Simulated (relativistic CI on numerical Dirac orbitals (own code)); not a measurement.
**No⁴²⁺: one ion under different settings**

How much do the settings matter for No⁴²⁺? One ion, several inputs.

Method: Dirac-Coulomb-Breit CI, KLI orbitals optimised for each configuration, model QED (radiative potential, 1s self-energy scaled to tabulated hydrogen-like ionisation energies), numerical settings as typed. Code: relativistic CI on numerical Dirac orbitals (own code) version 3.

### 1 The system

```
ion            : No⁴²⁺ (No XLIII)
nuclear charge : 102
electrons      : 60
isotope        : A = 259
```

### 2 The usual input

Input settings:

```ini
atom No  Z=102  charge=42  electrons=60
nucleus A=259  rms_radius_fm=5.8989
hamiltonian dirac-coulomb  breit=on  qed=on  c_scale=1
orbitals kli  potential=per-configuration
slater_scale 1
correlation none
mixing on
grid step=0.0125 r_max=4.7
scf mixing=0.4 start=green max_iterations=150 tolerance=2e-08 node_fill=0.05
configurations
  [Kr] 4d10 4f14
  [Kr] 4d10 4f13 5s
end
```

Started as:

```
python run_levels.py task.json out
```

task.json lists these runs, among others, and the program works through them in turn.

The program writes no log. Results of the run, from its result record (rounded, main fields):

```text
{
  "status": "converged",
  "levels [i, E_cm, J2, conf, term, w_term, w_jj]": [
    [0, 0, 0, "4f14", "1S", 1, 1],
    [1, 2307482.4, 8, "4f13 5s", "3F*", 1, 1],
    [2, 2316324.8, 6, "4f13 5s", "1F*", 0.5278, 0.9981],
    [3, 2483937.3, 4, "4f13 5s", "3F*", 1, 1],
    [4, 2490499.4, 6, "4f13 5s", "3F*", 0.5278, 0.9981]
  ],
  "total_energy [Ha]": -35699.105328,
  "n_levels_all": 5,
  "overlap": 1.76736e-11,
  "scf_iterations": [11, 11],
  "orbital_energies [Ha]": {"1s": -5546.5, "2s": -1125.4, "2p1/2": -1092.8, "2p3/2": -854.778, "3s": -334.625, "3p1/2": -319.353, "3p3/2": -262.799, "3d3/2": -238.984, "3d5/2": -228.258, "4s": -129.471, "4p1/2": -122.274, "4p3/2": -106.272, "4d3/2": -94.9949, "4d5/2": -92.114, "4f5/2": -77.4132, "4f7/2": -76.573},
  "configurations [conf, odd, states, E_av_Ha, breit_Ha, qed_Ha]": [
    ["4f14", 0, 1, -35793.04787, 54.43, 39.51],
    ["4f13 5s", 1, 28, -35782.28081, 54.48, 39.57]
  ],
  "scf_steps of the first configuration [iteration, E_Ha, residual, outer_eigenvalue_Ha]": [
    [1, -35169.05105, 9.86, -156.1],
    [2, -35632.08916, 5.19, -113.7],
    [3, -35789.34252, 0.548, -76.37],
    [4, -35792.36698, 0.371, -79.12],
    [5, -35793.0464, 0.0268, -76.74],
    [6, -35793.04751, 0.00122, -76.58],
    [7, -35793.04784, 0.000194, -76.57],
    [8, -35793.04787, 2.01e-05, -76.57],
    [9, -35793.04787, 9.14e-06, -76.57],
    [10, -35793.04787, 1.34e-07, -76.57],
    [11, -35793.04787, 6.09e-09, -76.57]
  ]
}
```

Run time: 0.37 s. Hardware: 1 thread, shared host.

### 3 Potential mixing 0.9

Settings: those of step 2 with these lines changed.

```diff
@@ -8,3 +8,3 @@
 grid step=0.0125 r_max=4.7
-scf mixing=0.4 start=green max_iterations=150 tolerance=2e-08 node_fill=0.05
+scf mixing=0.9 start=green max_iterations=150 tolerance=2e-08 node_fill=0.05
 configurations
```

Main fields:

```text
{
  "status": "converged",
  "levels [i, E_cm, J2, conf, term, w_term]": [
    [0, 0, 0, "4f14", "1S", 1],
    [1, 2307482.4, 8, "4f13 5s", "3F*", 1],
    [2, 2316324.8, 6, "4f13 5s", "1F*", 0.5278],
    [3, 2483937.3, 4, "4f13 5s", "3F*", 1],
    [4, 2490499.4, 6, "4f13 5s", "3F*", 0.5278]
  ],
  "total_energy [Ha]": -35699.105328,
  "n_levels_all": 5,
  "overlap": 1.76754e-11,
  "scf_iterations": [8, 9],
  "orbital_energies [Ha]": {"1s": -5546.5, "2s": -1125.4, "2p1/2": -1092.8, "2p3/2": -854.778, "3s": -334.625, "3p1/2": -319.353, "3p3/2": -262.799, "3d3/2": -238.984, "3d5/2": -228.258, "4s": -129.471, "4p1/2": -122.274, "4p3/2": -106.272, "4d3/2": -94.9949, "4d5/2": -92.114, "4f5/2": -77.4132, "4f7/2": -76.573},
  "configurations [conf, odd, states, E_av_Ha, breit_Ha, qed_Ha]": [
    ["4f14", 0, 1, -35793.04787, 54.43, 39.51],
    ["4f13 5s", 1, 28, -35782.28081, 54.48, 39.57]
  ],
  "scf_steps of the first configuration [iteration, E_Ha, residual, outer_eigenvalue_Ha]": [
    [1, -35169.05105, 9.86, -156.1],
    [2, -35757.40207, 2.11, -71.94],
    [3, -35792.41525, 0.313, -78.8],
    [4, -35793.03591, 0.0277, -76.37],
    [5, -35793.0478, 0.000494, -76.57],
    [6, -35793.04788, 3.51e-05, -76.57],
    [7, -35793.04787, 9.69e-07, -76.57],
    [8, -35793.04787, 5.39e-09, -76.57]
  ]
}
```

It took 0.33 s on 1 thread, shared host.

### 4 Breit term off

Input settings:

```ini
atom No  Z=102  charge=42  electrons=60
nucleus A=259  rms_radius_fm=5.8989
hamiltonian dirac-coulomb  breit=off  qed=on  c_scale=1
orbitals kli  potential=per-configuration
slater_scale 1
correlation none
mixing on
grid step=0.0125 r_max=4.7
scf mixing=0.4 start=green max_iterations=150 tolerance=2e-08 node_fill=0.05
configurations
  [Kr] 4d10 4f14
  [Kr] 4d10 4f13 5s
end
```

Main fields:

```text
{
  "status": "converged",
  "levels [i, E_cm, J2, conf, term, w_term]": [
    [0, 0, 0, "4f14", "1S", 1],
    [1, 2295675, 8, "4f13 5s", "3F*", 1],
    [2, 2304266.2, 6, "4f13 5s", "1F*", 0.5291],
    [3, 2476858.2, 4, "4f13 5s", "3F*", 1],
    [4, 2483716.8, 6, "4f13 5s", "3F*", 0.5291]
  ],
  "total_energy [Ha]": -35753.540014,
  "n_levels_all": 5,
  "overlap": 1.76736e-11,
  "scf_iterations": [11, 11],
  "orbital_energies [Ha]": {"1s": -5546.5, "2s": -1125.4, "2p1/2": -1092.8, "2p3/2": -854.778, "3s": -334.625, "3p1/2": -319.353, "3p3/2": -262.799, "3d3/2": -238.984, "3d5/2": -228.258, "4s": -129.471, "4p1/2": -122.274, "4p3/2": -106.272, "4d3/2": -94.9949, "4d5/2": -92.114, "4f5/2": -77.4132, "4f7/2": -76.573},
  "configurations [conf, odd, states, E_av_Ha, breit_Ha, qed_Ha]": [
    ["4f14", 0, 1, -35793.04787, 0, 39.51],
    ["4f13 5s", 1, 28, -35782.28081, 0, 39.57]
  ],
  "scf_steps of the first configuration [iteration, E_Ha, residual, outer_eigenvalue_Ha]": [
    [1, -35169.05105, 9.86, -156.1],
    [2, -35632.08916, 5.19, -113.7],
    [3, -35789.34252, 0.548, -76.37],
    [4, -35792.36698, 0.371, -79.12],
    [5, -35793.0464, 0.0268, -76.74],
    [6, -35793.04751, 0.00122, -76.58],
    [7, -35793.04784, 0.000194, -76.57],
    [8, -35793.04787, 2.01e-05, -76.57],
    [9, -35793.04787, 9.14e-06, -76.57],
    [10, -35793.04787, 1.34e-07, -76.57],
    [11, -35793.04787, 6.09e-09, -76.57]
  ]
}
```

It took 0.33 s on 1 thread, shared host.

### 5 Node fill 0.5

Input settings:

```ini
atom No  Z=102  charge=42  electrons=60
nucleus A=259  rms_radius_fm=5.8989
hamiltonian dirac-coulomb  breit=on  qed=on  c_scale=1
orbitals kli  potential=per-configuration
slater_scale 1
correlation none
mixing on
grid step=0.0125 r_max=4.7
scf mixing=0.4 start=green max_iterations=150 tolerance=2e-08 node_fill=0.5
configurations
  [Kr] 4d10 4f14
  [Kr] 4d10 4f13 5s
end
```

Main fields:

```text
{
  "status": "converged",
  "levels [i, E_cm, J2, conf, term, w_term]": [
    [0, 0, 0, "4f14", "1S", 1],
    [1, 2306434.1, 8, "4f13 5s", "3F*", 1],
    [2, 2315285, 6, "4f13 5s", "1F*", 0.528],
    [3, 2484143.1, 4, "4f13 5s", "3F*", 1],
    [4, 2490713.6, 6, "4f13 5s", "3F*", 0.528]
  ],
  "total_energy [Ha]": -35699.156112,
  "n_levels_all": 5,
  "overlap": 1.78511e-11,
  "scf_iterations": [10, 11],
  "orbital_energies [Ha]": {"1s": -5541.23, "2s": -1122.61, "2p1/2": -1089.65, "2p3/2": -852.137, "3s": -333.429, "3p1/2": -318.038, "3p3/2": -261.695, "3d3/2": -237.743, "3d5/2": -227.09, "4s": -129.029, "4p1/2": -121.794, "4p3/2": -105.886, "4d3/2": -94.5775, "4d5/2": -91.7227, "4f5/2": -77.0251, "4f7/2": -76.1967},
  "configurations [conf, odd, states, E_av_Ha, breit_Ha, qed_Ha]": [
    ["4f14", 0, 1, -35792.94692, 54.31, 39.48],
    ["4f13 5s", 1, 28, -35782.1801, 54.35, 39.55]
  ],
  "scf_steps of the first configuration [iteration, E_Ha, residual, outer_eigenvalue_Ha]": [
    [1, -35169.05105, 9.95, -156.1],
    [2, -35635.30714, 5.24, -113.4],
    [3, -35788.26279, 0.556, -76.01],
    [4, -35792.70028, 0.379, -78.78],
    [5, -35792.98071, 0.0288, -76.37],
    [6, -35792.94329, 0.0014, -76.2],
    [7, -35792.94595, 0.000572, -76.19],
    [8, -35792.94682, 5.74e-05, -76.2],
    [9, -35792.94692, 4.14e-06, -76.2],
    [10, -35792.94692, 1.43e-08, -76.2]
  ]
}
```

Run time: 0.37 s. Hardware: 1 thread, shared host.

### 6 End of the grid 2.35

Settings: those of step 5 with these lines changed.

```diff
@@ -7,4 +7,4 @@
 mixing on
-grid step=0.0125 r_max=4.7
-scf mixing=0.4 start=green max_iterations=150 tolerance=2e-08 node_fill=0.5
+grid step=0.0125 r_max=2.35
+scf mixing=0.4 start=green max_iterations=150 tolerance=2e-08 node_fill=0.05
 configurations
```

Main fields:

```text
{
  "status": "converged",
  "levels [i, E_cm, J2, conf, term, w_term]": [
    [0, 0, 0, "4f14", "1S", 1],
    [1, 2307482.4, 8, "4f13 5s", "3F*", 1],
    [2, 2316324.8, 6, "4f13 5s", "1F*", 0.5278],
    [3, 2483937.3, 4, "4f13 5s", "3F*", 1],
    [4, 2490499.4, 6, "4f13 5s", "3F*", 0.5278]
  ],
  "total_energy [Ha]": -35699.105328,
  "n_levels_all": 5,
  "overlap": 1.76747e-11,
  "scf_iterations": [11, 11],
  "orbital_energies [Ha]": {"1s": -5546.5, "2s": -1125.4, "2p1/2": -1092.8, "2p3/2": -854.778, "3s": -334.625, "3p1/2": -319.353, "3p3/2": -262.799, "3d3/2": -238.984, "3d5/2": -228.258, "4s": -129.471, "4p1/2": -122.274, "4p3/2": -106.272, "4d3/2": -94.9949, "4d5/2": -92.114, "4f5/2": -77.4132, "4f7/2": -76.573},
  "configurations [conf, odd, states, E_av_Ha, breit_Ha, qed_Ha]": [
    ["4f14", 0, 1, -35793.04787, 54.43, 39.51],
    ["4f13 5s", 1, 28, -35782.28081, 54.48, 39.57]
  ],
  "scf_steps of the first configuration [iteration, E_Ha, residual, outer_eigenvalue_Ha]": [
    [1, -35169.05105, 9.86, -156.1],
    [2, -35632.08916, 5.19, -113.7],
    [3, -35789.34235, 0.548, -76.37],
    [4, -35792.36637, 0.371, -79.12],
    [5, -35793.0464, 0.0268, -76.74],
    [6, -35793.04751, 0.00122, -76.58],
    [7, -35793.04784, 0.000195, -76.57],
    [8, -35793.04787, 2.01e-05, -76.57],
    [9, -35793.04787, 9.2e-06, -76.57],
    [10, -35793.04787, 1.47e-07, -76.57],
    [11, -35793.04787, 5.67e-09, -76.57]
  ]
}
```

It took 0.37 s on 1 thread, shared host.

### 7 Nuclear radius 5898.9241

Input settings:

```ini
atom No  Z=102  charge=42  electrons=60
nucleus A=259  rms_radius_fm=5898.9241
hamiltonian dirac-coulomb  breit=on  qed=on  c_scale=1
orbitals kli  potential=per-configuration
slater_scale 1
correlation none
mixing on
grid step=0.0125 r_max=4.7
scf mixing=0.4 start=green max_iterations=78 tolerance=2e-08 node_fill=0.05
configurations
  [Kr] 4d10 4f14
  [Kr] 4d10 4f13 5s
end
```

Main fields:

```text
{
  "status": "converged",
  "levels [i, E_cm, J2, conf, term, w_term]": [
    [0, 0, 0, "4f14", "1S", 1],
    [1, 12392796, 8, "4f13 5s", "3F*", 1],
    [2, 12394808, 6, "4f13 5s", "1F*", 0.5615],
    [3, 12558808, 4, "4f13 5s", "3F*", 1],
    [4, 12560109, 6, "4f13 5s", "3F*", 0.5615]
  ],
  "total_energy [Ha]": -15163.286343,
  "n_levels_all": 5,
  "overlap": 1.52879e-10,
  "scf_iterations": [10, 10],
  "orbital_energies [Ha]": {"1s": -494.557, "2s": -216.442, "2p1/2": -337.3, "2p3/2": -336.318, "3s": -98.8777, "3p1/2": -135.059, "3p3/2": -134.745, "3d3/2": -196.411, "3d5/2": -195.166, "4s": -55.0024, "4p1/2": -67.7155, "4p3/2": -67.6101, "4d3/2": -82.5431, "4d5/2": -82.2572, "4f5/2": -91.5952, "4f7/2": -90.814},
  "configurations [conf, odd, states, E_av_Ha, breit_Ha, qed_Ha]": [
    ["4f14", 0, 1, -15168.59332, 4.733, 0.5737],
    ["4f13 5s", 1, 28, -15111.74133, 4.667, 0.5818]
  ],
  "scf_steps of the first configuration [iteration, E_Ha, residual, outer_eigenvalue_Ha]": [
    [1, -15041.01072, 5.23, -145],
    [2, -15134.37564, 2.87, -118.3],
    [3, -15167.62146, 0.259, -90.3],
    [4, -15168.39184, 0.208, -92.5],
    [5, -15168.5735, 0.0325, -90.55],
    [6, -15168.59168, 0.00353, -90.79],
    [7, -15168.59336, 9.19e-05, -90.81],
    [8, -15168.59332, 6.92e-06, -90.81],
    [9, -15168.59332, 4.41e-07, -90.81],
    [10, -15168.59332, 1.42e-08, -90.81]
  ]
}
```

Wall time 0.36 s (1 thread, shared host).

This setting is unsound; the numbers are not properties of the ion.

### 8 The runs side by side

| setting | total energy less usual (Ha) | largest shift of a level among the lowest eight of both runs, same label and place (cm⁻¹) | SCF iterations | time | lowest level | kind of change |
| --- | --- | --- | --- | --- | --- | --- |
| usual | 0 | 0 | 22 | 0.37 s | 4f14 1S0 | - |
| potential mixing 0.9 | 0 | 0 | 17 | 0.33 s | 4f14 1S0 | numerical |
| Breit term off | -54.4 | 12100 | 22 | 0.33 s | 4f14 1S0 | model term |
| node fill 0.5 | -0.0508 | 1050 | 21 | 0.37 s | 4f14 1S0 | numerical |
| end of the grid 2.35 | 0 | 0 | 22 | 0.37 s | 4f14 1S0 | numerical |
| nuclear radius 5898.9241 | 2.05e+04 | 1.01e+07 | 20 | 0.36 s | 4f14 1S0 | unsound |

### 9 Outcome

```
                    quantity           value
lowest level, usual settings        4f14 1S0
                total energy  -35699.1053 Ha
            first excitation       286.09 eV
```

**Reading.** Among the runs whose levels can be followed, they move most under «nuclear radius 5898.9241» (unsound), by up to 1.01e+07 cm⁻¹. No visible change in the result comes from «potential mixing 0.9» or «end of the grid 2.35». Only the listed configurations are in the model.
